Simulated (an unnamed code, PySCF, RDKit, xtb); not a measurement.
# CH5GeNZn: a search for the lowest isomer, part 3 of 3

Task: start from the formula CH5GeNZn, draw up candidate structures, narrow them down in stages, and characterise the one that lies lowest at 298.15 K.

xtb, the unnamed code and PySCF; isolated molecules. Earlier steps stand in the parts before.

**19. The cation at the same geometry (PBE0/def2-TZVPD)**

The input, input.yaml:

```yaml
crystal:
  periodic: [false, false, false]
  atoms:
    - {symbol: C, position_ang: [0.170579, 0.739709, 1.091880]}
    - {symbol: Ge, position_ang: [-0.691509, 1.171733, -0.667617]}
    - {symbol: N, position_ang: [0.453026, 0.266686, -1.763623]}
    - {symbol: Zn, position_ang: [0.111511, 0.272368, -3.561959]}
    - {symbol: H, position_ang: [0.003914, 1.535108, 1.836037]}
    - {symbol: H, position_ang: [1.253958, 0.552977, 0.999605]}
    - {symbol: H, position_ang: [-0.301769, -0.177656, 1.489441]}
    - {symbol: H, position_ang: [1.251665, -0.224592, -1.353455]}
    - {symbol: H, position_ang: [-0.197586, 0.297816, -5.043311]}
basis:
  gaussian:
    orbitals: def2-TZVPD
total_charge: 1
magnetization:
  spin_polarized: true
  initial_magnetization: 1
hamiltonian:
  xc: pbe0
```

The run is started by

```sh
$ dft run input.yaml --threads 2 --pin off --max-ram 4350MiB --events-out events.jsonl --progress --plain --runs-dir runs
```

What it wrote (excerpt; [...] marks lines left out):

```text
Warning: RAYON_NUM_THREADS=2 ignored (pool sized by the plan → 2); use --threads N
Functional definition: PBE0
  name "PBE0"
[...]
1571 factors; their error is unknown
[...]
mean field -107522.51827769 eV, -3951.3796653247 hartree, gradient 3.4e-5 eV, S^2 0.759452; 2 other end points of the search recorded, 0 dependent functions left out
reference -107522.51831500 eV, -3951.3796666958 hartree; 40, 39 occupied and 184, 185 virtual orbitals, 1571 factors
Total energy: -107522.51831500 eV, -3951.3796666958 hartree
```

Wall time 13 s (2 threads of Intel Xeon 6975P-C (Granite Rapids), shared host); peak memory 1 GiB.

Difference from the parent: 8.12 eV.

**20. The anion at the same geometry (PBE0/def2-TZVPD)**

input.yaml: that of step 19 with these lines changed.

```diff
@@ -1 +1,4 @@
+basis:
+  gaussian:
+    orbitals: def2-TZVPD
 crystal:
@@ -12,6 +15,7 @@
     - {symbol: H, position_ang: [-0.197586, 0.297816, -5.043311]}
-basis:
-  gaussian:
-    orbitals: def2-TZVPD
-total_charge: 1
+scf:
+  lower_state_search: "off"
+total_charge: -1
+hamiltonian:
+  xc: pbe0
 magnetization:
@@ -19,3 +23 @@
   initial_magnetization: 1
-hamiltonian:
-  xc: pbe0
```

The run is started by

```sh
$ dft run input.yaml --threads 2 --pin off --max-ram 4350MiB --events-out events.jsonl --progress --plain --runs-dir runs
```

What it wrote (excerpt; [...] marks lines left out):

```text
Warning: RAYON_NUM_THREADS=2 ignored (pool sized by the plan → 2); use --threads N
Functional definition: PBE0
  name "PBE0"
[...]
1571 factors; their error is unknown
[...]
mean field -107530.41591755 eV, -3951.6698982364 hartree, gradient 2.0e-6 eV, S^2 0.754865; 0 other end points of the search recorded, 0 dependent functions left out
reference -107530.41596495 eV, -3951.6698999782 hartree; 41, 40 occupied and 183, 184 virtual orbitals, 1571 factors
Total energy: -107530.41596495 eV, -3951.6698999782 hartree
Checks for a lower state left out: stability, starts, cluster_reference, orbital_swaps, neighbouring_geometries, increment
```

Run time: 13 s. Hardware: 2 threads of Intel Xeon 6975P-C (Granite Rapids), shared host; peak memory 1 GiB.

Parent less the species with the added electron: -0.23 eV. The extra electron isn't bound at this geometry, so the number measures the basis, not the molecule.

**21. The triplet at the same geometry (PBE0/def2-TZVPD)**

The input, input.yaml:

```yaml
crystal:
  periodic: [false, false, false]
  atoms:
    - {symbol: C, position_ang: [0.170579, 0.739709, 1.091880]}
    - {symbol: Ge, position_ang: [-0.691509, 1.171733, -0.667617]}
    - {symbol: "N", position_ang: [0.453026, 0.266686, -1.763623]}
    - {symbol: Zn, position_ang: [0.111511, 0.272368, -3.561959]}
    - {symbol: H, position_ang: [0.003914, 1.535108, 1.836037]}
    - {symbol: H, position_ang: [1.253958, 0.552977, 0.999605]}
    - {symbol: H, position_ang: [-0.301769, -0.177656, 1.489441]}
    - {symbol: H, position_ang: [1.251665, -0.224592, -1.353455]}
    - {symbol: H, position_ang: [-0.197586, 0.297816, -5.043311]}
basis:
  gaussian: {orbitals: def2-TZVPD}
magnetization: {spin_polarized: true, initial_magnetization: 2}
hamiltonian: {xc: pbe0}
```

The run is started by

```sh
$ dft run input.yaml --threads 2 --pin off --max-ram 4350MiB --events-out events.jsonl --progress --plain --runs-dir runs
```

What it wrote (excerpt; [...] marks lines left out):

```text
Warning: RAYON_NUM_THREADS=2 ignored (pool sized by the plan → 2); use --threads N
Functional definition: PBE0
  name "PBE0"
[...]
1571 factors; their error is unknown
[...]
mean field -107528.17966571 eV, -3951.5877174967 hartree, gradient 2.1e-5 eV, S^2 2.003974; 0 other end points of the search recorded, 0 dependent functions left out
reference -107528.17971842 eV, -3951.5877194338 hartree; 41, 39 occupied and 183, 185 virtual orbitals, 1571 factors
Total energy: -107528.17971842 eV, -3951.5877194338 hartree
```

Wall time 11 s (2 threads of Intel Xeon 6975P-C (Granite Rapids), shared host); peak memory 1 GiB.

It lies 2.46 eV above the singlet.

**22. Summary of results**

The summary covers parts 1 to 3.

| quantity | value |
| --- | --- |
| lowest structure found | [CH3][Ge][NH][ZnH] ‡, singlet, C1 |
| next finalist | [CH3][Zn][NH][GeH] ‡, singlet, 0.0 kcal/mol higher in G |
| share at equilibrium, among the finalists | 51.3 % |
| funnel | 109 starts, 83 minima at GFN2-xTB, 19 screening runs, 3 rescued, 6 relaxed, 3 ranked |
| harmonic wavenumbers, lowest and highest (r2SCAN-D4/def2-SVP) | 33 and 3511 cm⁻¹ |
| rotational constants, same geometry | 0.4129, 0.03595, 0.03328 cm⁻¹ |
| dipole moment (PBE0/def2-TZVPD) | 1.50 D |
| HOMO energy (PBE0/def2-TZVPD) | -6.16 eV |
| LUMO energy (PBE0/def2-TZVPD) | -1.36 eV |
| HOMO–LUMO gap (PBE0/def2-TZVPD) | 4.80 eV |
| lowest excitation (TD-CAM-B3LYP/def2-SVPD) | 3.58 eV (f = 0.027) |
| strongest of the states computed, same level | 5.82 eV (f = 0.288) |
| lowest triplet excitation, same level, Tamm-Dancoff | 2.47 eV |
| vertical ionisation energy | 8.12 eV |
| vertical electron affinity | -0.23 eV (unbound: the value depends on the basis) |
| vertical triplet less singlet | +2.46 eV |

What this shows: `[CH3][Ge][NH][ZnH]` ‡ comes out lowest. Its margin of 0.0 kcal/mol is inside the likely error of CCSD(T)/def2-SVP + MP2/def2-TZVPP - MP2/def2-SVP with harmonic terms (about 1.5 kcal/mol), so the order of the first two is not settled. GFN2-xTB, HF/STO-3G, r2SCAN-D4/def2-SVP and HF/def2-SVP already put its bonding pattern lowest among the structures in one piece; r2SCAN-D4/def2-SVP, relaxed and MP2/def2-SVP favour the singlet [CH3][Zn][NH][GeH] ‡. 26 minima inside the window were never screened. The search is not exhaustive (a finite list of starts, one conformer a finalist), so a lower isomer can't be ruled out. Patterns outside the rules of the enumeration were met only by chance.

‡ marks the bonded skeleton alone, with all bonds drawn single: no Lewis structure was assigned that passes a check against the bond lengths.
